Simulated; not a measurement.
# CaZr3: which structure is lowest, part 4 of 4

2 trial structures of CaZr3 are relaxed, then compared.

DFT PBE, scalar-relativistic, plane waves, PAW.

## 9. Relaxing cell and atoms (candidate B)

Input file input.yaml:

```yaml
crystal:
  lattice:
    - [4.6479388133, 0.0, 0.0]
    - [0.0, 4.6479388133, 0.0]
    - [0.0, 0.0, 4.6479388133]
  atoms:
    - { symbol: Ca, position: [0.0, 0.0, 0.0] }
    - { symbol: Zr, position: [0.0, 0.5, 0.5] }
    - { symbol: Zr, position: [0.5, 0.0, 0.5] }
    - { symbol: Zr, position: [0.5, 0.5, 0.0] }
basis:
  ecutwfc: 420
kpoints:
  mp_grid: { grid: [10, 10, 10] }
hamiltonian:
  xc: pbe
scf:
  occupations: { method: gaussian, width: 0.1 }
output:
  forces: true
  stress: true
  eigenvalues: true
  write_density: true
  write_potential: true
  elf: true
  volumetric_format: npy
relax:
  adjacent_minimum: "off"
  f_tol: 0.01
  max_steps: 80
  cell: { stress_tol: 0.05 }
```

Launch:

```console
$ dft run input.yaml --threads 1 --pin off --max-ram 2560MiB --backend cpu --events-out ev --progress --plain --runs-dir out
```

Log:

```text
Warning: RAYON_NUM_THREADS=1 ignored (pool sized by the plan → 1); use --threads N
Engine: dft, x86_64-unknown-linux-gnu
Pseudopotentials: kind: paw
Pseudopotential: Ca, paw, valence charge 10, recommended cutoff 420 eV (normal), Ca.paw
Pseudopotential: Zr, paw, valence charge 12, recommended cutoff 420 eV (normal), Zr.paw
Functional definition: PBE
  parameter kappa = 0.804
  parameter beta = 0.06672455060314922
  exchange = pbe_x(kappa = kappa, mu = beta*pi^2/3)
  correlation = pbe_c(beta = beta)
Crystal: 4 atoms, lattice volume = 100.411 Å³
Basis set: ecut = 420 eV, 1935 PW (Γ), exchange–correlation on 64×64×64 points (8 copies of the dense FFT grid, shifted against one another)
Bands: 28, of which v1, the nominal top of the filled ones, is band 23 counted from 1 (22 counted from 0)
Symmetry: 48 space group operations
Space group: Pm-3m (ITA 221), of the structure as read, at distance tolerance 4.6e-5 Å
k-points: 56 of 1000
Non-local potential: Ca, projectors of the file, l = 0: 3, l = 1: 2, l = 2: 2
Non-local potential: Zr, projectors of the file, l = 0: 3, l = 1: 2, l = 2: 2, l = 3: 2
PAW form: soft (Blöchl's): semilocal exchange-correlation on the pseudo side does not see the compensation charge
PAW one-centre angular grid: Ca, 110 points (default); XC on 64 Gauss nodes
PAW one-centre angular grid: Zr, 590 points (default); XC on 64 Gauss nodes
Initial density: superposition of atomic densities (neutral atoms: chi_scale 0, normalization atom), corrected by the library's trained network
Initial wavefunctions: pseudopotential atomic-orbital guess
Functional: x = pbe(κ = 0.804, μ = 0.2195149727645171), c = pbe(β = 0.06672455060314922)
SCF iter   1: F=—  HF=-14367.080984 eV  |F-HF|=—  |Δ(HF+E_count)|=         —  Δρ=2.40e-3  dr2=5.48e-3  ethr=1.77e-3  ⟨swp⟩=5.2  Hψ=6719  notcnv=0
preconditioner: auto → Kerker (q_TF=auto, 2.395 Å⁻¹)  [metal: Δε(μ)=0.003 eV  Ē_g=2.336 eV  σ=0.100 eV  W_gap=0.02  n_scr=26 (ndim 8)  ℏωp=13.9 eV  f_vac=0.000  D(μ)=4.33/eV (n_scr^D=32)]
SCF iter   2: F=—  HF=-14367.080197 eV  |F-HF|=—  |Δ(HF+E_count)|=   7.87e-4  Δρ=1.36e-3  dr2=1.94e-3  ethr=1.19e-5  ⟨swp⟩=2.0  Hψ=2272  notcnv=0
SCF iter   3: F=—  HF=-14367.080072 eV  |F-HF|=—  |Δ(HF+E_count)|=   1.25e-4  Δρ=2.50e-4  dr2=9.77e-5  ethr=4.21e-6  ⟨swp⟩=2.0  Hψ=1925  notcnv=0
SCF iter   4: F=—  HF=-14367.080044 eV  |F-HF|=—  |Δ(HF+E_count)|=   2.71e-5  Δρ=9.32e-5  dr2=1.50e-5  ethr=2.12e-7  ⟨swp⟩=2.0  Hψ=2115  notcnv=0
SCF iter   5: F=—  HF=-14367.080041 eV  |F-HF|=—  |Δ(HF+E_count)|=   3.62e-6  Δρ=2.13e-5  dr2=6.31e-7  ethr=3.25e-8  ⟨swp⟩=2.0  Hψ=1890  notcnv=0
SCF iter   6: F=-14367.080041 eV  HF=-14367.080041 eV  |F-HF|=4.83e-9  |Δ(HF+E_count)|=   3.89e-8  Δρ=4.69e-6  dr2=1.45e-8  ethr=2.17e-10  ⟨swp⟩=10.0  Hψ=10675  notcnv=0
SCF 1 converged in 6 iterations: F = -14367.080041 eV  dr2 = 1.45e-8
relax step   1: F+E_penalty+E_count = -14367.08004079 eV  Δ(F+E_penalty+E_count) = +0.000e0 eV  max|allowed force component| = 3.047e-29 eV/Å  Δτ_max = 0.0000 Å  P = +0.197 GPa  Ω = 100.411 Å³  (6 SCF iters, dr2 threshold 1.00e-7 eV, accepted)
Crystal: 4 atoms, lattice volume = 100.906 Å³
Initial density: handed on by an earlier stage of this run
Initial wavefunctions: those handed on with the density
iter 1 solved again at ethr=2.18e-8 eV; its pass at ethr=3.10e-3 eV (dr2=1.00e-5 eV) is discarded
SCF iter   1: F=—  HF=-14367.080115 eV  |F-HF|=—  |Δ(HF+E_count)|=         —  Δρ=9.15e-5  dr2=1.22e-5  ethr=2.18e-8  ⟨swp⟩=2.5  Hψ=8362  notcnv=0
preconditioner: auto → Kerker (q_TF=auto, 2.393 Å⁻¹)  [metal: Δε(μ)=0.013 eV  Ē_g=2.330 eV  σ=0.100 eV  W_gap=0.07  n_scr=26 (ndim 8)  ℏωp=13.8 eV  f_vac=0.000  D(μ)=4.36/eV (n_scr^D=32)]
SCF iter   2: F=—  HF=-14367.080109 eV  |F-HF|=—  |Δ(HF+E_count)|=   5.74e-6  Δρ=4.83e-5  dr2=2.75e-6  ethr=2.18e-8  ⟨swp⟩=2.0  Hψ=1871  notcnv=0
SCF iter   3: F=—  HF=-14367.080110 eV  |F-HF|=—  |Δ(HF+E_count)|=   1.72e-7  Δρ=1.28e-5  dr2=1.30e-7  ethr=5.97e-9  ⟨swp⟩=2.1  Hψ=2098  notcnv=0
SCF iter   4: F=-14367.080110 eV  HF=-14367.080110 eV  |F-HF|=1.91e-10  |Δ(HF+E_count)|=   4.43e-8  Δρ=2.21e-6  dr2=5.67e-9  ethr=2.11e-10  ⟨swp⟩=7.0  Hψ=8663  notcnv=0
SCF 2 converged in 4 iterations: F = -14367.080110 eV  dr2 = 5.67e-9
relax step   2: F+E_penalty+E_count = -14367.08010960 eV  Δ(F+E_penalty+E_count) = -6.881e-5 eV  max|allowed force component| = 8.464e-30 eV/Å  Δτ_max = 0.0000 Å  P = -0.127 GPa  Ω = 100.906 Å³  energy of the carried Pulay correction = -3.800e-5 eV  (4 SCF iters, dr2 threshold 9.69e-8 eV, accepted)
Crystal: 4 atoms, lattice volume = 100.712 Å³
iter 1 solved again at ethr=3.41e-9 eV; its pass at ethr=3.10e-3 eV (dr2=1.57e-6 eV) is discarded
SCF iter   1: F=—  HF=-14367.080208 eV  |F-HF|=—  |Δ(HF+E_count)|=         —  Δρ=3.47e-5  dr2=1.84e-6  ethr=3.41e-9  ⟨swp⟩=2.5  Hψ=8365  notcnv=0
preconditioner: auto → Kerker (q_TF=auto, 2.394 Å⁻¹)  [metal: Δε(μ)=0.011 eV  Ē_g=2.334 eV  σ=0.100 eV  W_gap=0.06  n_scr=26 (ndim 8)  ℏωp=13.8 eV  f_vac=0.000  D(μ)=4.35/eV (n_scr^D=32)]
SCF iter   2: F=—  HF=-14367.080202 eV  |F-HF|=—  |Δ(HF+E_count)|=   6.29e-6  Δρ=1.76e-5  dr2=4.01e-7  ethr=3.41e-9  ⟨swp⟩=2.0  Hψ=1877  notcnv=0
SCF iter   3: F=-14367.080202 eV  HF=-14367.080202 eV  |F-HF|=5.12e-9  |Δ(HF+E_count)|=   1.43e-8  Δρ=4.58e-6  dr2=1.60e-8  ethr=8.71e-11  ⟨swp⟩=5.9  Hψ=9652  notcnv=0
SCF 3 converged in 3 iterations: F = -14367.080202 eV  dr2 = 1.60e-8
relax step   3: F+E_penalty+E_count = -14367.08020168 eV  Δ(F+E_penalty+E_count) = -9.208e-5 eV  max|allowed force component| = 5.982e-30 eV/Å  Δτ_max = 0.0000 Å  P = -0.000 GPa  Ω = 100.712 Å³  energy of the carried Pulay correction = -2.311e-5 eV  (3 SCF iters, dr2 threshold 4.01e-8 eV, accepted)
Initial wavefunctions: pseudopotential atomic-orbital guess (no wavefunctions were taken with the density)
iter 1 solved again at ethr=1.08e-7 eV; its pass at ethr=3.10e-3 eV (dr2=4.99e-5 eV) is discarded
SCF iter   1: F=—  HF=-14367.080230 eV  |F-HF|=—  |Δ(HF+E_count)|=         —  Δρ=5.24e-6  dr2=1.65e-8  ethr=1.08e-7  ⟨swp⟩=3.0  Hψ=11731  notcnv=0
eigensolver tolerance schedule: the retry pair's looser diagonalisation over-reported the residual by 3013.76 of it (diagonalisation noise at 0.12 of the residual, at the tolerance the schedule requests for it); recorded, not acted on — ethr = c·dr2/N_el stays at c = 1.0e-1
SCF iter   2: F=—  HF=-14367.080225 eV  |F-HF|=—  |Δ(HF+E_count)|=   5.12e-6  Δρ=3.28e-6  dr2=7.46e-9  ethr=3.59e-11  ⟨swp⟩=2.1  Hψ=2867  notcnv=0
SCF iter   3: F=—  HF=-14367.080225 eV  |F-HF|=—  |Δ(HF+E_count)|=   3.10e-9  Δρ=6.34e-7  dr2=2.25e-10  ethr=1.62e-11  ⟨swp⟩=2.4  Hψ=2408  notcnv=0
SCF iter   4: F=—  HF=-14367.080225 eV  |F-HF|=—  |Δ(HF+E_count)|=  8.73e-11  Δρ=2.50e-7  dr2=4.59e-11  ethr=1.00e-12  ⟨swp⟩=5.3  Hψ=7052  notcnv=0
SCF iter   5: F=-14367.080225 eV  HF=-14367.080225 eV  |F-HF|=0.00e0  |Δ(HF+E_count)|=  1.09e-11  Δρ=3.71e-8  dr2=1.59e-12  ethr=1.00e-12  ⟨swp⟩=5.0  Hψ=6066  notcnv=0
SCF 4 converged in 5 iterations: F = -14367.080225 eV  dr2 = 1.59e-12
relax step   4: F+E_penalty+E_count = -14367.08022451 eV  Δ(F+E_penalty+E_count) = -2.283e-5 eV  max|allowed force component| = 1.131e-29 eV/Å  Δτ_max = 0.0000 Å  P = -0.000 GPa  Ω = 100.712 Å³  stress off target by 3.27e-4 GPa  SCF on the basis re-selected at this cell (its energy is not comparable with the rows above)  (5 SCF iters)
basis re-selected at this cell: Δ(F+E_penalty+E_count) = -2.283e-5 eV, ΔP = +0.000 GPa vs the last step (what re-selecting the basis moved, of the pressure what is left beyond the Pulay correction that the steps carried, after the strain that the cell walked since its last selection, with what the two solves' SCF thresholds leave and, on support functions, any second-order correction that the steps lacked; it is no measure of the basis error at this ecutwfc). This SCF's stress stands 3.27e-4 GPa from its target on what of the cell is left free (relax.cell.stress_tol is 5.00e-2 GPa) and its largest allowed force component is 1.13e-29 eV/Å (relax.f_tol is 1.00e-2 eV/Å): within both
SCF converged after 5 iterations
Free energy (F): -14367.080225 eV
Harris-Foulkes:  -14367.080225 eV  (|F-HF|=0.00e0)
Internal energy: -14367.058466 eV  (E = F + TS)
E sigma→0 (E₀):  -14367.069345 eV
Entropy (-TS):   -0.021759 eV (-5.440 meV/atom)
Fermi energy:    11.760691 eV
--- Per-component energies (eV) ---
  E_band       = -462.391501
  E_kinetic    = 1274.430012
  E_local      = -2691.596070  (includes V_loc(G=0)·N_el)
  E_nonlocal   = 307.393282
  E_hartree    = 847.582346
  E_xc         = -620.010595
  E_vxc        = -741.075393  (∫ρ·V_xc dr)
  E_paw        = -9721.115030  (= ΣΔE_a)
  E_vpaw       = -306.708102  (= ΣTr[D̂ρ^β])
  E_aug_tail   = 0.000067  (compensation charges beyond the density's cutoff)
  E_ewald      = -3763.742477
  E_smearing   = -0.021759  (= −TS)
  E_closure    = -0.000000  (closes the sum)
  Σ components = -14367.080225   (vs F -14367.080225, Δ=0.00e0)
--- Forces (eV/Å), atoms counted from 1 ---
  atom   1  Ca    -0.00000000    -0.00000000     0.00000000
  atom   2  Zr     0.00000000    -0.00000000    -0.00000000
  atom   3  Zr     0.00000000     0.00000000    -0.00000000
  atom   4  Zr     0.00000000    -0.00000000     0.00000000
  max |Σ_I F_I| component: 3.05e-29 eV/Å
--- Stress (GPa, compression-positive) ---
       -0.000327       0.000000      -0.000000
       -0.000000      -0.000327      -0.000000
       -0.000000      -0.000000      -0.000327
  P = ⅓ Tr σ = -0.0003 GPa (-0.003 kbar)
--- Band table (eV; the first three rows and the last of 56) ---
  k-point 0: bands = ["-37.0815", "-36.9806", "-36.9806", "-28.3488", "-15.3177", "-15.3177", "-15.3177", "-15.0340", "-15.0340", "-15.0340", "-14.8036", "-14.8036", "-14.8036", "-9.4399", "-9.4399", "-9.4399", "6.6154", "9.2328", "9.5685", "9.5685", "10.2269", "10.2269", "10.2269", "13.2587", "13.2587", "13.2587", "14.4793", "14.4793"]
  k-point 1: bands = ["-37.0793", "-36.9828", "-36.9806", "-28.3488", "-15.3105", "-15.3105", "-15.3067", "-15.0363", "-15.0363", "-15.0350", "-14.8164", "-14.8087", "-14.8087", "-9.4433", "-9.4408", "-9.4408", "6.7127", "9.2960", "9.5959", "9.6567", "10.2719", "10.2876", "10.2876", "13.1567", "13.2768", "13.2768", "14.2448", "14.2706"]
  k-point 2: bands = ["-37.0730", "-36.9890", "-36.9805", "-28.3489", "-15.2902", "-15.2902", "-15.2749", "-15.0438", "-15.0438", "-15.0376", "-14.8530", "-14.8220", "-14.8220", "-9.4521", "-9.4433", "-9.4433", "6.9969", "9.4400", "9.6784", "9.9101", "10.4030", "10.4669", "10.4669", "12.8829", "13.2432", "13.2432", "13.7032", "13.8948"]
  k-point 55: bands = ["-37.0136", "-37.0136", "-37.0136", "-28.3482", "-15.4315", "-15.3137", "-15.3137", "-15.3137", "-14.8658", "-14.8658", "-14.8658", "-14.7849", "-14.7849", "-9.4448", "-9.4448", "-9.4448", "9.3602", "9.3602", "9.3602", "9.4311", "12.4659", "12.4659", "12.4659", "12.6577", "12.7373", "12.7373", "12.7373", "13.1419"]
--- Relaxed structure (3 steps of the walk, 3 accepted, 1 SCFs on fresh bases) ---
  F+E_penalty+E_count = -14367.08022451 eV   max|allowed force component| = 1.131e-29 eV/Å   (the final SCF, on the basis selected at the relaxed cell)
  cell:  # Å, volume = 100.7118 Å³
    - [4.652575145193794, -1.2839532962581572e-34, 0.0]
    - [-1.2839532962581572e-34, 4.652575145193794, 8.024708101613482e-36]
    - [6.419766481290786e-35, 8.024708101613482e-36, 4.652575145193794]
  atoms:
    - { symbol: Ca, position: [-2.667374372465995e-40, 1.399548155405483e-40, -2.9637492852927634e-41] }
    - { symbol: Zr, position: [1.15256897633793e-40, 0.5, 0.5] }
    - { symbol: Zr, position: [0.5, -4.445623574828925e-41, 0.5] }
    - { symbol: Zr, position: [0.5, 0.5, -3.2930517954189825e-42] }
```

It took 18 s on 1 thread of Intel Xeon 6975P-C (Granite Rapids), shared host; peak memory 0.47 GiB.

Step by step:

| step | E - E(step 1) (eV/cell) | largest force component (eV/Å) | pressure (GPa) | volume (Å³) |
| --- | --- | --- | --- | --- |
| 1 | 0.0000 | 0.0000 | 0.20 | 100.41 |
| 2 | -0.0001 | 0.0000 | -0.13 | 100.91 |
| 3 | -0.0002 | 0.0000 | 0.00 | 100.71 |
| 4 | -0.0002 | 0.0000 | 0.00 | 100.71 |

Step 1 is the start. Step 4 repeats the geometry before it on a plane-wave basis chosen anew for that cell, so its energy need not be comparable with the rows above.

|  | before | after | change |
| --- | --- | --- | --- |
| a (Å) | 4.648 | 4.653 | +0.1 % |
| b (Å) | 4.648 | 4.653 | +0.1 % |
| c (Å) | 4.648 | 4.653 | +0.1 % |
| volume (Å³/atom) | 25.10 | 25.18 | +0.3 % |
| shortest distance (Å) | 3.287 | 3.290 | +0.1 % |
| space group (0.01 Å) | Pm-3m | Pm-3m | same |

Forces and stress were held to the start's 48 operations: a distortion of lower symmetry was not tested.

Density in a lattice plane of the grid's cell (edges 4.65 and 4.65 Å, at 0.000 of the third edge), which holds Ca and Zr.

Values in e/Å³, 12 rows by 12 columns:
```
5.08 3.31 0.76 0.14 0.11 0.12 0.12 0.12 0.11 0.14 0.76 3.31
1.25 0.76 0.23 0.11 0.11 0.13 0.14 0.13 0.11 0.11 0.23 0.76
0.18 0.14 0.11 0.11 0.14 0.22 0.28 0.22 0.14 0.11 0.11 0.14
0.10 0.11 0.11 0.14 0.34 1.07 1.66 1.07 0.34 0.14 0.11 0.11
0.11 0.12 0.13 0.22 1.07 3.46 4.12 3.46 1.07 0.22 0.13 0.12
0.12 0.12 0.14 0.28 1.66 4.12 2.73 4.12 1.66 0.28 0.14 0.12
0.11 0.12 0.13 0.22 1.07 3.46 4.12 3.46 1.07 0.22 0.13 0.12
0.10 0.11 0.11 0.14 0.34 1.07 1.66 1.07 0.34 0.14 0.11 0.11
0.18 0.14 0.11 0.11 0.14 0.22 0.28 0.22 0.14 0.11 0.11 0.14
1.25 0.76 0.23 0.11 0.11 0.13 0.14 0.13 0.11 0.11 0.23 0.76
5.08 3.31 0.76 0.14 0.11 0.12 0.12 0.12 0.11 0.14 0.76 3.31
6.96 5.08 1.25 0.18 0.10 0.11 0.12 0.11 0.10 0.18 1.25 5.08
```
Columns run along the first of these edges and rows up along the second, over one cell in 12 and 12 even steps from the bottom left corner. Atoms in the plane (fractional): Ca at (1.00, 1.00), Zr at (0.50, 0.50).

ELF in the same plane.

Ten even steps from '0' (0.00) to '9' (0.85):
```
999983013678887631038999
999962013567776531026999
998620013444444431002689
553100112222222221100135
110001111111111111110001
111222111235553211122211
444432113578887531123444
776532126898889862123567
887631147985358974113678
887631148972027984113678
887631147985358974113678
776532126898889862123567
444432113578887531123444
111222111235553211122211
110001111111111111110001
553100112222222221100135
998620013444444431002689
999962013567776531026999
999983013678887631038999
899994113688888631149999
```
Columns run along the first of these edges and rows up along the second, over one cell in 24 and 20 even steps from the bottom left corner. Atoms in the plane (fractional): Ca at (1.00, 1.00), Zr at (0.50, 0.50).

Both are smooth fields of the valence electrons: close to the nuclei they are not physical.

Maxima of ELF outside the ion cores: 0.76 between the atoms, 2.3 Å from Zr.

## 10. What came out

This closing draws on all 4 parts. Changes of volume or cell count from the first structure of part 1.

Formation energies count from the elements, computed with the same settings in runs not shown here.

| candidate | start | space group at the end | atoms | volume (Å³/atom) | energy above the lowest (meV/atom) | gap on the mesh (eV) | formation energy (eV/atom) |
| --- | --- | --- | --- | --- | --- | --- | --- |
| A | Cu3Au (L1_2) type (Pm-3m, No. 221) | Pm-3m | 4 | 25.18 | 0.0 | 0.00 | +0.324 |
| B | Cu3Pd type (P4/mmm, No. 123) | Pm-3m | 4 | 25.18 | 0.0 | 0.00 | +0.324 |

**Reading.** A and B end within 0.1 meV/atom of each other in the same space group, most likely the same structure. Other structures, not tried here, may lie lower. Candidate B ended in another space group than at the start: P4/mmm to Pm-3m. The lowest formation energy here, +0.32 eV/atom, is positive, so the elements lie lower than the structures tried; another structure of the compound can lie lower.
